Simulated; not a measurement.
# Sn2SeS: properties of a relaxed candidate

Aim: for this structure of Sn2SeS, see whether it has a gap, which orbitals make up the states near it and how charge is shared, tighten the relaxation, test it by its phonons and get its elastic tensor.

Computed with an electronic-structure code (DFT PBE, scalar-relativistic, plane waves, PAW, unless a step's input says otherwise).

1 further run of the same task is left out (it didn't finish). Runs told in other sessions of the task aren't counted.

**1. The starting structure**

Symmetry: Amm2, No. 38, orthorhombic system. The conventional cell has a = 4.217 Å, b = 4.217 Å, c = 11.889 Å, α = 90.00°, β = 90.00°, γ = 90.00°. Sn (site symmetry mm2) has 1 Se at 2.73 Å and 4 S at 2.99 Å in its first shell of neighbours. Sn (site symmetry mm2) is surrounded by 1 S at 2.60 Å and 4 Se at 2.99 Å. Se (site symmetry mm2) has 5 Sn at 2.73 to 2.99 Å in its first shell of neighbours. S (site symmetry mm2) is surrounded by 5 Sn at 2.60 to 2.99 Å.

As a file:

```
CELL_PARAMETERS angstrom
4.21658 0.00000 0.00000
0.00000 2.10860 5.94426
0.00000 -2.10860 5.94426
ATOMIC_POSITIONS crystal
Sn 0.00000 0.37385 0.37385
Sn 0.50000 0.63185 0.63185
Se 0.00000 0.14390 0.14390
S 0.50000 0.85040 0.85040
```

It is the end of an earlier relaxation with the same method, from a generated guess; it needn't be the stable form of this composition. At a tolerance of 0.02 Å it has space group Amm2 (No. 38); it has 26.43 Å³/atom, an uncorrected energy of -0.42 eV/atom over the elements.

**2. Static run: bands, density of states and charges**

Contents of input.yaml:

```yaml
crystal:
  lattice:
    - [4.2165848, 0.0, 0.0]
    - [0.0, 2.1086039, 5.9442577]
    - [0.0, -2.1086039, 5.9442577]
  atoms:
    - { symbol: Sn, position: [0.0, 0.373851, 0.373851] }
    - { symbol: Sn, position: [0.5, 0.631853, 0.631853] }
    - { symbol: Se, position: [0.0, 0.1439, 0.1439] }
    - { symbol: S, position: [0.5, 0.850395, 0.850395] }
basis:
  ecutwfc: 420
kpoints:
  mp_grid: { grid: [8, 10, 10] }
  band_path:
    path:
      - [[0.0, 0.0, 0.0], [0.0, 0.5, 0.5], [0.0, 0.71854174, 0.28145826]]
      - [[0.0, 0.28145826, -0.28145826], [0.0, 0.0, 0.0], [0.5, 0.0, 0.0], [0.5, 0.28145826, -0.28145826]]
      - [[0.5, 0.71854174, 0.28145826], [0.5, 0.5, 0.5], [0.0, 0.5, 0.5]]
      - [[0.0, 0.0, 0.0], [0.0, 0.5, 0.0], [0.5, 0.5, 0.0], [0.5, 0.0, 0.0], [0.5, 0.5, 0.5]]
    npoints: 14
hamiltonian:
  xc: pbe
scf:
  occupations: { method: gaussian, width: 0.02 }
  n_extra_bands: 10
output:
  forces: true
  stress: true
  eigenvalues: true
  populations: true
  dos: { projected: true, de: 0.02, nscf_kmesh: { grid: [12, 15, 15] } }
  bader: true
  write_density: true
  write_potential: true
  elf: true
  volumetric_format: npy
```

On the command line:

```console
$ dft run input.yaml --threads 1 --pin off --max-ram 3072MiB --backend cpu --events-out ev --progress --plain --runs-dir out
```

Standard output:

```text
Warning: RAYON_NUM_THREADS=1 ignored (pool sized by the plan → 1); use --threads N
scf.n_extra_bands = 10 over 25 filled bands (N_el = 50.0): the run solves 35 bands
Engine: dft, x86_64-unknown-linux-gnu
Pseudopotentials: kind: paw
Pseudopotential: Sn, paw, valence charge 14, recommended cutoff 420 eV (normal), Sn.paw
Pseudopotential: Se, paw, valence charge 16, recommended cutoff 420 eV (normal), Se.paw
Pseudopotential: S, paw, valence charge 6, recommended cutoff 420 eV (normal), S.paw
Functional definition: PBE
  parameter kappa = 0.804
  parameter beta = 0.06672455060314922
  exchange = pbe_x(kappa = kappa, mu = beta*pi^2/3)
  correlation = pbe_c(beta = beta)
Crystal: 4 atoms, lattice volume = 105.702 Å³
Basis set: ecut = 420 eV, 2059 PW (Γ), exchange–correlation on 60×90×90 points (8 copies of the dense FFT grid, shifted against one another)
Bands: 35, of which v1, the nominal top of the filled ones, is band 25 counted from 1 (24 counted from 0)
Symmetry: 4 space group operations
Space group: Amm2 (ITA 38), of the structure as read, at distance tolerance 4.7e-5 Å
k-points: 155 of 800 (time reversal used)
Non-local potential: Sn, projectors of the file, l = 0: 2, l = 1: 2, l = 2: 2, l = 3: 2
Non-local potential: Se, projectors of the file, l = 0: 2, l = 1: 2, l = 2: 3, l = 3: 1
Non-local potential: S, projectors of the file, l = 0: 2, l = 1: 2, l = 2: 2
PAW form: soft (Blöchl's): semilocal exchange-correlation on the pseudo side does not see the compensation charge
PAW one-centre angular grid: Sn, 590 points (default); XC on 64 Gauss nodes
PAW one-centre angular grid: Se, 590 points (default); XC on 64 Gauss nodes
PAW one-centre angular grid: S, 110 points (default); XC on 64 Gauss nodes
Initial density: superposition of atomic densities (neutral atoms: chi_scale 0, normalization atom), corrected by the library's trained network
Initial wavefunctions: pseudopotential atomic-orbital guess
Functional: x = pbe(κ = 0.804, μ = 0.2195149727645171), c = pbe(β = 0.06672455060314922)
SCF iter   1: F=—  HF=-18421.253293 eV  |F-HF|=—  |Δ(HF+E_count)|=         —  Δρ=1.19e-3  dr2=1.30e-3  ethr=1.77e-3  ⟨swp⟩=7.6  Hψ=26128  notcnv=0  defer=51
preconditioner: auto → Resta (q_TF=auto, 2.408 Å⁻¹)  ε∞=2.5  [insulator: Δε(μ)=0.441 eV  Ē_g=18.443 eV  σ=0.020 eV  W_gap=1.00  n_scr=26 (ndim 8)  ℏωp=22.8 eV  f_vac=0.000  D(μ)=0.00/eV (n_scr^D=0)  ε∞_Penn≈2.5]
SCF iter   2: F=—  HF=-18421.252250 eV  |F-HF|=—  |Δ(HF+E_count)|=   1.04e-3  Δρ=6.76e-4  dr2=4.37e-4  ethr=2.60e-6  ⟨swp⟩=2.0  Hψ=11533  notcnv=0  defer=469
SCF iter   3: F=—  HF=-18421.252377 eV  |F-HF|=—  |Δ(HF+E_count)|=   1.27e-4  Δρ=2.94e-4  dr2=7.88e-5  ethr=8.75e-7  ⟨swp⟩=2.1  Hψ=8048  notcnv=0  defer=469
SCF iter   4: F=—  HF=-18421.252476 eV  |F-HF|=—  |Δ(HF+E_count)|=   9.91e-5  Δρ=6.49e-5  dr2=5.36e-6  ethr=1.58e-7  ⟨swp⟩=2.0  Hψ=6491  notcnv=0  defer=469
SCF iter   5: F=—  HF=-18421.252477 eV  |F-HF|=—  |Δ(HF+E_count)|=   5.92e-7  Δρ=2.36e-5  dr2=4.91e-7  ethr=1.07e-8  ⟨swp⟩=2.0  Hψ=8816  notcnv=0  defer=469
SCF iter   6: F=-18421.252476 eV  HF=-18421.252476 eV  |F-HF|=4.67e-9  |Δ(HF+E_count)|=   3.30e-7  Δρ=6.80e-6  dr2=4.59e-8  ethr=2.00e-10  ⟨swp⟩=14.0  Hψ=48308  notcnv=0
SCF 1 converged in 6 iterations: F = -18421.252476 eV  dr2 = 4.59e-8
NSCF: frozen V_eff on 158 k-points
NSCF: frozen V_eff on 448 k-points
SCF converged after 6 iterations
Free energy (F): -18421.252476 eV
Harris-Foulkes:  -18421.252476 eV  (|F-HF|=4.67e-9)
Internal energy: -18421.252476 eV  (E = F + TS)
E sigma→0 (E₀):  -18421.252476 eV
Fermi energy:    8.416908 eV
--- Per-component energies (eV) ---
  E_band       = -596.801581
  E_kinetic    = 594.021493
  E_local      = -4714.217349  (includes V_loc(G=0)·N_el)
  E_nonlocal   = -632.892335
  E_hartree    = 2510.270906
  E_xc         = -967.218172
  E_vxc        = -377.893748  (∫ρ·V_xc dr)
  E_paw        = -10777.976036  (= ΣΔE_a)
  E_vpaw       = -486.352460  (= ΣTr[D̂ρ^β])
  E_aug_tail   = -0.000605  (compensation charges beyond the density's cutoff)
  E_ewald      = -4433.240379
  E_smearing   = -0.000000  (= −TS)
  E_closure    = 0.000000  (closes the sum)
  Σ components = -18421.252476   (vs F -18421.252476, Δ=0.00e0)
--- Forces (eV/Å), atoms counted from 1 ---
  atom   1  Sn     0.00000000     0.00000000    -0.00106701
  atom   2  Sn     0.00000000    -0.00000000    -0.00003411
  atom   3  Se     0.00000000     0.00000000     0.00047958
  atom   4  S      0.00000000     0.00000000     0.00062430
  max |Σ_I F_I| component: 2.76e-6 eV/Å
--- Stress (GPa, compression-positive) ---
       -0.001949       0.000000      -0.000000
        0.000000      -0.001283       0.000000
       -0.000000       0.000000      -0.007648
  P = ⅓ Tr σ = -0.0036 GPa (-0.036 kbar)
--- Band table (eV; the first three rows and the last of 155) ---
  k-point 0: bands = ["-39.1427", "-39.1412", "-39.1393", "-39.1386", "-39.1370", "-13.2797", "-13.2607", "-13.2390", "-13.2266", "-13.2239", "-13.1275", "-13.1178", "-13.0863", "-13.0623", "-13.0609", "-5.4221", "-3.8667", "2.1737", "3.0061", "3.3553", "4.7313", "5.0341", "5.9201", "6.3759", "7.5271", "11.8195", "12.2034", "12.2664", "12.7724", "13.2373", "13.2440", "13.6667", "14.3796", "14.8519", "16.8598"]
  k-point 1: bands = ["-39.1427", "-39.1412", "-39.1393", "-39.1386", "-39.1370", "-13.2787", "-13.2613", "-13.2383", "-13.2264", "-13.2244", "-13.1264", "-13.1187", "-13.0856", "-13.0627", "-13.0610", "-5.3682", "-3.8720", "1.9570", "2.7695", "3.4204", "4.8135", "5.1887", "6.2445", "6.4152", "7.5066", "11.2907", "12.0197", "12.3568", "12.7165", "12.8978", "13.1516", "13.5870", "14.4919", "14.8529", "16.4049"]
  k-point 2: bands = ["-39.1427", "-39.1412", "-39.1393", "-39.1386", "-39.1370", "-13.2760", "-13.2630", "-13.2363", "-13.2260", "-13.2255", "-13.1237", "-13.1208", "-13.0835", "-13.0638", "-13.0612", "-5.2132", "-3.8949", "1.4701", "2.2072", "3.7267", "5.0531", "5.5588", "6.5170", "6.8816", "7.4613", "10.3379", "11.4489", "11.9425", "12.1710", "12.4250", "13.0487", "13.7950", "14.9478", "15.0563", "15.8650"]
  k-point 154: bands = ["-39.1427", "-39.1412", "-39.1392", "-39.1386", "-39.1370", "-13.2705", "-13.2674", "-13.2301", "-13.2300", "-13.2234", "-13.1269", "-13.1179", "-13.0748", "-13.0673", "-13.0618", "-4.5345", "-4.1671", "0.5678", "0.6441", "6.1481", "6.2067", "6.3651", "6.5132", "7.1811", "7.4177", "9.7163", "9.8431", "10.3344", "10.4860", "10.7480", "11.1069", "15.7576", "15.9378", "16.3152", "16.3933"]
--- Löwdin populations: 4 sites ---
  site symbol       q [e]
     0     Sn     13.5458
     1     Sn     13.6010
     2     Se     16.3018
     3      S      6.4168
  spilling = 0.002692 (of n_electrons = 50.000000)
--- Bader charges: 4 sites ---
  site symbol  charge [e]  shift [e]
     0     Sn      0.9418     0.0003
     1     Sn      0.8917     0.0003
     2     Se     -0.8483     0.0003
     3      S     -0.9852     0.0003
  estimated error of the sums over rays = 2.8e-4 e
```

It took 1.9 min on 1 thread of Intel Xeon 6975P-C (Granite Rapids), shared host; peak memory 1.2 GiB.

Site by site:

```
atom  Löwdin electrons  Bader charge (e)  Bader volume (Å³)
 Sn1             13.55             +0.94               24.5
 Sn2             13.60             +0.89               23.9
 Se3             16.30             -0.85               29.6
  S4              6.42             -0.99               27.7
```

bands.tsv at the labelled points (eV, zero at the valence-band top; the bands nearest the gap):

```tsv
point	band 22	band 23	band 24	band 25	band 26	band 27	band 28	band 29
Γ	-3.18	-2.30	-1.84	-0.69	3.60	3.99	4.05	4.55
Y	-2.29	-2.24	-1.87	-0.67	0.42	3.61	3.73	4.31
C0	-1.95	-1.76	-1.16	-0.03	1.03	1.29	1.74	2.10
Σ0	-1.95	-1.76	-1.16	-0.03	1.03	1.29	1.74	2.10
Γ	-3.18	-2.30	-1.84	-0.69	3.60	3.99	4.05	4.55
Z	-1.98	-1.73	-0.61	-0.07	0.94	1.01	1.71	1.77
A0	-3.32	-3.28	-1.98	-1.81	2.52	2.59	4.61	4.96
E0	-3.32	-3.28	-1.98	-1.81	2.52	2.59	4.61	4.96
T	-1.85	-1.70	-1.04	-0.80	1.50	1.62	2.12	2.27
Y	-2.29	-2.24	-1.87	-0.67	0.42	3.61	3.73	4.31
Γ	-3.18	-2.30	-1.84	-0.69	3.60	3.99	4.05	4.55
S	-2.04	-1.72	-0.79	-0.15	1.28	1.33	1.45	2.37
R	-3.76	-3.73	-1.94	-1.78	2.56	2.67	4.54	4.73
Z	-1.98	-1.73	-0.61	-0.07	0.94	1.01	1.71	1.77
T	-1.85	-1.70	-1.04	-0.80	1.50	1.62	2.12	2.27
```

Highest filled and lowest empty level along the path:

```
distance (1/Å)  highest filled (eV)  lowest empty (eV)
          0.00                -0.69               3.60
          0.15                -0.69               3.40
          0.30                -0.69               1.98
          0.45                -0.67               0.67
          0.62                -0.69               0.43
          0.81                -0.93               0.63
          0.99                -0.39               1.12
          1.18                -0.03               1.03
          1.36                -0.32               0.93
          1.60                -0.63               1.28
          1.84                -0.72               2.86
          2.07                -0.70               3.61
          2.28                -0.87               3.09
          2.50                -0.70               1.89
          2.71                -0.11               0.96
          2.94                -0.93               1.54
          3.18                -2.39               3.09
          3.42                -2.18               3.12
          3.60                -1.81               2.52
          3.79                -1.46               1.84
          3.97                -0.92               1.06
          4.16                -0.63               1.13
          4.36                -0.47               1.04
          4.57                -0.24               0.91
          4.79                -0.71               0.60
          5.00                -0.67               0.42
          5.17                -0.71               3.00
          5.39                -0.72               1.71
          5.62                -0.19               1.07
          5.84                -0.22               1.16
          6.05                -1.09               1.99
          6.27                -1.73               2.23
          6.48                -1.78               2.49
          6.70                -1.94               2.83
          6.93                -2.03               2.75
          7.15                -0.78               1.42
          7.36                -0.08               0.95
          7.51                -0.29               1.14
          7.66                -0.56               1.40
          7.82                -0.79               1.50
```

Counts of states by energy window (eV from the valence-band top), total and by projection:

| from | to | total | Sn 5s | Sn 5p | Se 4p | S 3p |
| --- | --- | --- | --- | --- | --- | --- |
| -8 | -7 | 1.58 | 1.02 | 0.06 | 0.25 | 0.20 |
| -7 | -6 | 2.07 | 1.28 | 0.07 | 0.28 | 0.27 |
| -6 | -5 | 0.40 | 0.19 | 0.03 | 0.06 | 0.05 |
| -5 | -4 | 1.26 | 0.05 | 0.48 | 0.38 | 0.34 |
| -4 | -3 | 2.63 | 0.07 | 0.83 | 0.79 | 0.89 |
| -3 | -2 | 3.43 | 0.16 | 0.72 | 1.10 | 1.38 |
| -2 | -1 | 2.90 | 0.35 | 0.47 | 0.99 | 1.03 |
| -1 | 0 | 1.72 | 0.35 | 0.27 | 0.62 | 0.43 |
| 0 | 1 | 0.21 | 0.02 | 0.14 | 0.01 | 0.01 |
| 1 | 2 | 2.10 | 0.08 | 1.50 | 0.14 | 0.14 |
| 2 | 3 | 2.64 | 0.07 | 1.80 | 0.26 | 0.27 |
| 3 | 4 | 2.78 | 0.07 | 1.70 | 0.30 | 0.34 |
| 4 | 5 | 2.93 | 0.04 | 1.68 | 0.35 | 0.32 |
| 5 | 6 | 1.97 | 0.01 | 0.86 | 0.25 | 0.15 |

Below -8 eV lie 34 or so more states.

Axes a, b and c in the maps are those of this run's conventional cell (a, b, c = 4.217, 4.217, 11.889 Å).

Density in a lattice plane of the grid's cell (edges 4.22 and 11.89 Å, at 0.000 of the third edge), which holds Sn and Se and S.

Ten even steps from '0' (0.02 e/Å³) to '9' (42.68 e/Å³):
```
00000000
00000000
00000000
00000000
00000000
00000000
00003000
00001000
00000000
00000000
00000000
20000000
20000000
00000000
00000000
00000000
91000001
10000000
00000000
00000000
```
Columns run along the first of these edges and rows up along the second, over one cell in 8 and 20 even steps from the bottom left corner. Atoms in the plane (fractional): Sn at (0.00, 0.37), Sn at (0.50, 0.63), Se at (0.00, 0.14), S at (0.50, 0.85).

ELF in the same plane.

Ten even steps from ' ' (0.00) to '@' (0.87):
```
    ::##%%##::  
  ::%%@@@@@@%%::
  --@@##  ##@@--
  ::##@@%%@@##::
    ::**##**::  
    ::--::--::  
  ..--..  ..--..
  ..==::  ::==..
  ..==++++++==..
++--..--++--..--
==++==..  ..==++
  ::==..  ..==::
  ..--..  ..--..
----::      ::--
##**--      --**
%%%%##::  ::##%%
..**%%--  --%%**
##@@%%::  ::%%@@
@@%%==      ==%%
::..          ..
```
Columns run along the first of these edges and rows up along the second, over one cell in 8 and 20 even steps from the bottom left corner. Atoms in the plane (fractional): Sn at (0.00, 0.37), Sn at (0.50, 0.63), Se at (0.00, 0.14), S at (0.50, 0.85).

Both are smooth fields of the valence electrons: close to the nuclei they are not physical.

Outside the cores ELF peaks at 0.88 in the shell around S, 0.8 Å from S; 0.82 in the shell around Se, 0.9 Å from Se; 0.60 beside Sn, off the lines to its neighbours, 1.4 Å from Sn.

**3. Relaxing to 0.001 eV/Å, on the response runs' mesh and smearing**

Contents of input.yaml:

```yaml
crystal:
  lattice:
    - [4.2165848, 0.0, 0.0]
    - [0.0, 2.1086039, 5.9442577]
    - [0.0, -2.1086039, 5.9442577]
  atoms:
    - { symbol: Sn, position: [0.0, 0.373851, 0.373851] }
    - { symbol: Sn, position: [0.5, 0.631853, 0.631853] }
    - { symbol: Se, position: [0.0, 0.1439, 0.1439] }
    - { symbol: S, position: [0.5, 0.850395, 0.850395] }
basis:
  ecutwfc: 420
kpoints:
  mp_grid: { grid: [8, 10, 10] }
hamiltonian:
  xc: pbe
scf:
  occupations: { method: fixed }
output:
  forces: true
  stress: true
  eigenvalues: true
relax:
  adjacent_minimum: "off"
  f_tol: 0.001
  max_steps: 60
  cell: { stress_tol: 0.01 }
```

On the command line:

```console
$ dft run input.yaml --threads 1 --pin off --max-ram 3072MiB --backend cpu --events-out ev --progress --plain --runs-dir out
```

Standard output (excerpt; [...] marks lines left out):

```text
Warning: RAYON_NUM_THREADS=1 ignored (pool sized by the plan → 1); use --threads N
[...]
[... 5 set-up lines as earlier in the session ...]
[...]
Crystal: 4 atoms, lattice volume = 105.702 Å³
[...]
  cell:  # Å, volume = 105.6801 Å³
    - [4.216549438702094, 3.435079799521723e-33, 2.7480638396173782e-33]
    - [5.591829269227525e-33, 2.1086237519099087, 5.9430168900999085]
    - [2.156241936994708e-33, -2.1086237519099087, 5.9430168900999085]
  atoms:
    - { symbol: Sn, position: [0.0, 0.37384125584270983, 0.37384125584270983] }
    - { symbol: Sn, position: [0.5, 0.6318510497678675, 0.6318510497678675] }
    - { symbol: Se, position: [0.0, 0.14386380984285424, 0.14386380984285424] }
    - { symbol: S, position: [0.5, 0.8504428845465684, 0.8504428845465684] }
```

It took 71 s on 1 thread of Intel Xeon 6975P-C (Granite Rapids), shared host; peak memory 0.71 GiB.

Relaxation path:

| step | E - E(step 1) (eV/cell) | largest force component (eV/Å) | pressure (GPa) | volume (Å³) |
| --- | --- | --- | --- | --- |
| 1 | 0.0000 | 0.0011 | 0.00 | 105.70 |
| 2 | 0.0000 | 0.0006 | 0.00 | 105.68 |
| 3 | 0.0000 | 0.0006 | 0.00 | 105.68 |

Step 1 is the start. Step 3 repeats the geometry before it on a plane-wave basis chosen anew for that cell, so its energy need not be comparable with the rows above.

Lengths and angles in the start's conventional setting:

|  | before | after | change |
| --- | --- | --- | --- |
| a (Å) | 4.217 | 4.217 | 0.0 % |
| b (Å) | 4.217 | 4.217 | 0.0 % |
| c (Å) | 11.889 | 11.886 | 0.0 % |
| volume (Å³/atom) | 26.43 | 26.42 | 0.0 % |
| shortest distance (Å) | 2.598 | 2.598 | 0.0 % |
| space group (0.01 Å) | Amm2 | Amm2 | same |

The run keeps the 4 symmetry operations of the start, so it could not have lowered the symmetry.

(Continued in part 2 of 3.)
